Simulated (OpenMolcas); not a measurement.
# One shape, several levels: CHClGeNO (SMILES O=C=[N][GeH][Cl])

Aim: a comparison of 6 runs (UHF/3-21G, UB3LYP/6-31G*, UBLYP/def2-SVP, UM06-L/def2-SVP, UPBE/def2-SVP, UPBE0/def2-SVP) of CHClGeNO. 

The calculation is run with OpenMolcas 26.06.

## (1) The structure to begin with

The species is CHClGeNO (6 atoms), meant as a doublet with charge 0. SMILES: `O=C=[N][GeH][Cl]`. The Ge4–Cl5 distance was set to 3.235 Å, away from the relaxed value. At this shape a bond of the SMILES string is far longer than usual.

Bond lengths: O1–C2 1.162 Å, C2–N3 1.206 Å, N3–Ge4 1.830 Å, Ge4–H6 1.549 Å. Angles: O1–C2–N3 176.3°, C2–N3–Ge4 138.6°, N3–Ge4–H6 105.4°. A long bond or contact: Ge4–Cl5 3.235 Å.

## (2) A single-point energy at UHF/3-21G (run 1)

File test.input:

```
&GATEWAY
BasLib=$CurrDir
BasisSet
O.3-21G....
O1 -1.026013 -1.571549 -2.485953 angstrom
End of Basis
BasisSet
C.3-21G....
C2 -1.293013 -0.974449 -1.525553 angstrom
End of Basis
BasisSet
N.3-21G....
N3 -1.625313 -0.408749 -0.513853 angstrom
End of Basis
BasisSet
Ge.3-21G....
Ge4 -1.203413 1.112851 0.410247 angstrom
End of Basis
BasisSet
Cl.3-21G....
Cl5 1.946900 0.976200 1.132800 angstrom
End of Basis
BasisSet
H.3-21G....
H6 -2.007813 1.029451 1.731847 angstrom
End of Basis
&SEWARD
&SCF
UHF
Spin=2
Thresholds=1e-10 1e-07 1e-07 1e-05
PrOrbitals=1 2
```

The basis set 3-21G is read from a file made from the Basis Set Exchange's data (not shown).

Command:

```sh
$ export MOLCAS_MEM=1860
$ pymolcas test.input > test.log
```

Output:

```text
--- Start Module: gateway ---
[...]
--- Stop Module: gateway /rc=_RC_ALL_IS_WELL_ ---
--- Start Module: seward ---
[...]
      Basis functions           64
--- Stop Module: seward /rc=_RC_ALL_IS_WELL_ ---
[...]
--- Start Module: scf ---
[...]
       Convergence after  56 Iterations
[...]
::    Total SCF energy                              -2689.4527717729
[...]
      Total spin, S                                     0.5905880125
[...]
      Total electronic charge=   71.000000
      Total            charge=   -0.000000
[...]
      Dipole Moment (debye):
      Origin of the operator (angstrom)=   -0.5108    0.4930    0.0423
                   X= -2.3159E+00               Y=  1.8207E+00               Z=  7.7501E-01           Total=  3.0462E+00
      Quadrupole Moment (debye*angstrom):
[...]
--- Stop Module: scf /rc=_RC_ALL_IS_WELL_ ---
[...]
```

It took 11 s on 1 thread of AMD EPYC 7R43 (Zen 3), shared host; peak memory 0.4 GiB.

## (3) The energy at UB3LYP/6-31G(d) (spherical functions) (run 2)

File input.xyz:

```xyz
6

O     -1.026013    -1.571549    -2.485953
C     -1.293013    -0.974449    -1.525553
N     -1.625313    -0.408749    -0.513853
Ge    -1.203413     1.112851     0.410247
Cl     1.946900     0.976200     1.132800
H     -2.007813     1.029451     1.731847
```

File test.inp:

```
>>> EXPORT MOLCAS_PRINT=2

&GATEWAY
  BasLib = $CurrDir
  Coord = input.xyz
  Basis = 6-31Gs
  Group = NoSym

&SEWARD
  GridInput
  Grid=UltraFine
  End of Grid

&SCF
  UHF
  Spin = 2
  KSDFT = B3LYP
  Thresholds = 1e-10 1e-07 1e-07 1e-05
  PrOrbitals = 1 2
```

The basis set 6-31G* is read from a file made from the Basis Set Exchange's data (not shown).

Command:

```sh
$ export MOLCAS_MEM=1860
$ pymolcas test.inp > test.log
```

Output:

```text
--- Start Module: gateway ---
[...]
--- Stop Module: gateway /rc=_RC_ALL_IS_WELL_ ---
--- Start Module: seward ---
[...]
      Basis functions           94
--- Stop Module: seward /rc=_RC_ALL_IS_WELL_ ---
[...]
--- Start Module: scf ---
[...]
       Convergence after  27 Iterations
[...]
::    Total KS-DFT energy                           -2705.5961295209
[...]
      Total spin, S                                     0.5128469477
[...]
      Total electronic charge=   71.000000
      Total            charge=   -0.000000
[...]
      Dipole Moment (debye):
      Origin of the operator (angstrom)=   -0.5108    0.4930    0.0423
                   X= -4.7650E+00               Y=  9.0456E-01               Z= -3.3190E-01           Total=  4.8615E+00
      Quadrupole Moment (debye*angstrom):
[...]
--- Stop Module: scf /rc=_RC_ALL_IS_WELL_ ---
[...]
```

It took 59 s on 1 thread of AMD EPYC 7R43 (Zen 3), shared host; peak memory 0.52 GiB.

## (4) A single-point energy at UBLYP/def2-SVP (run 3)

File mol.inp:

```
* CHClGeNO Kohn-Sham DFT
>>> EXPORT MOLCAS_PRINT=2

&GATEWAY
  BasLib=$CurrDir
  Coord
  6
  angstrom
  O       -1.026013      -1.571549      -2.485953
  C       -1.293013      -0.974449      -1.525553
  N       -1.625313      -0.408749      -0.513853
  Ge      -1.203413       1.112851       0.410247
  Cl       1.946900       0.976200       1.132800
  H       -2.007813       1.029451       1.731847
  Basis=def2-SVP
  Group=NoSym

&SEWARD
  GridInput
  Grid=UltraFine
  End of Grid

&SCF
  UHF
  Spin=2
  KSDFT=BLYP
  Thresholds=1e-10 1e-07 1e-07 1e-05
  PrOrbitals=1 1
```

The basis set def2-SVP is read from a file made from the Basis Set Exchange's data (not shown).

Command:

```sh
$ export MOLCAS_MEM=1860
$ pymolcas mol.inp > mol.log
```

Output:

```text
--- Start Module: gateway ---
[...]
--- Stop Module: gateway /rc=_RC_ALL_IS_WELL_ ---
--- Start Module: seward ---
[...]
      Basis functions           97
--- Stop Module: seward /rc=_RC_ALL_IS_WELL_ ---
[...]
--- Start Module: scf ---
[...]
       Convergence after  28 Iterations
[...]
::    Total KS-DFT energy                           -2705.3524640467
[...]
      Total spin, S                                     0.5029809008
[...]
      Total electronic charge=   71.000000
      Total            charge=   -0.000000
[...]
      Dipole Moment (debye):
      Origin of the operator (angstrom)=   -0.5108    0.4930    0.0423
                   X= -3.8268E+00               Y=  7.6016E-01               Z= -2.9844E-01           Total=  3.9130E+00
      Quadrupole Moment (debye*angstrom):
[...]
--- Stop Module: scf /rc=_RC_ALL_IS_WELL_ ---
[...]
```

Run time: 56 s. Hardware: 1 thread of AMD EPYC 7R43 (Zen 3), shared host; peak memory 0.54 GiB.

Runs 4 to 5 aren't shown in full; the table further down has their settings and results.

## (5) A single-point energy at UPBE0/def2-SVP (run 6)

File geom.xyz:

```xyz
6

O     -1.026013    -1.571549    -2.485953
C     -1.293013    -0.974449    -1.525553
N     -1.625313    -0.408749    -0.513853
Ge    -1.203413     1.112851     0.410247
Cl     1.946900     0.976200     1.132800
H     -2.007813     1.029451     1.731847
```

File calc.input:

```
>>> EXPORT MOLCAS_PRINT=2

&GATEWAY
 BasLib
 $CurrDir
 Coord
 geom.xyz
 Basis
 def2-SVP
 Group
 NoSym

&SEWARD
 GridInput
 Grid=UltraFine
 End of Grid

&SCF
 UHF
 Spin
 2
 KSDFT
 PBE0
 Thresholds
 1e-10 1e-07 1e-07 1e-05
 PrOrbitals
 1 2
```

The basis set def2-SVP is read from a file made from the Basis Set Exchange's data (not shown).

Command:

```sh
$ export MOLCAS_MEM=1860
$ pymolcas calc.input > calc.log
```

Output:

```text
--- Start Module: gateway ---
[...]
--- Stop Module: gateway /rc=_RC_ALL_IS_WELL_ ---
--- Start Module: seward ---
[...]
      Basis functions           97
--- Stop Module: seward /rc=_RC_ALL_IS_WELL_ ---
[...]
--- Start Module: scf ---
[...]
       Convergence after  28 Iterations
[...]
::    Total KS-DFT energy                           -2704.7096283470
[...]
      Total spin, S                                     0.5214858246
[...]
      Total electronic charge=   71.000000
      Total            charge=   -0.000000
[...]
      Dipole Moment (debye):
      Origin of the operator (angstrom)=   -0.5108    0.4930    0.0423
                   X= -4.0996E+00               Y=  1.0900E+00               Z= -8.4425E-02           Total=  4.2428E+00
      Quadrupole Moment (debye*angstrom):
[...]
--- Stop Module: scf /rc=_RC_ALL_IS_WELL_ ---
[...]
```

Run time: 57 s. Hardware: 1 thread of AMD EPYC 7R43 (Zen 3), shared host; peak memory 0.54 GiB.

## (6) All runs side by side

| run | level | integration grid | energy (Eh) | dipole moment (D) | HOMO energy (eV) | LUMO energy (eV) | wall time |
| --- | --- | --- | --- | --- | --- | --- | --- |
| 1 | UHF/3-21G | – | -2689.452772 | 3.05 | -9.34 | -1.73 | 11 s |
| 2 | UB3LYP/6-31G* (spherical functions) | UltraFine | -2705.596130 | 4.86 | -7.45 | -5.54 | 59 s |
| 3 | UBLYP/def2-SVP | UltraFine | -2705.352464 | 3.91 | -5.95 | -5.65 | 56 s |
| 4 | UM06-L/def2-SVP | UltraFine | -2705.252547 | 4.67 | -6.34 | -5.92 | 91 s |
| 5 | UPBE/def2-SVP | UltraFine | -2704.637996 | 4.15 | -6.11 | -5.79 | 74 s |
| 6 | UPBE0/def2-SVP | UltraFine | -2704.709628 | 4.24 | -7.54 | -5.17 | 57 s |

## (7) Outcome

| quantity | value |
| --- | --- |
| run 6: total energy | -2704.70963 Eh |
| run 6: dipole moment | 4.24 D |
| run 6: HOMO energy (highest over α and β) | -7.54 eV |
| run 6: LUMO energy (lowest over α and β) | -5.17 eV |
| run 6: ⟨S²⟩ | 0.793 |

**Reading.** The dipole moment (its size) runs from 3.05 D (UHF/3-21G) to 4.86 D (UB3LYP/6-31G*). The two ends differ in method and basis. Totals of different functionals can't be ranked against each other. Spin contamination of the reference: run 1 ⟨S²⟩ = 0.94. All runs together took 5.8 min, the longest 91 s.
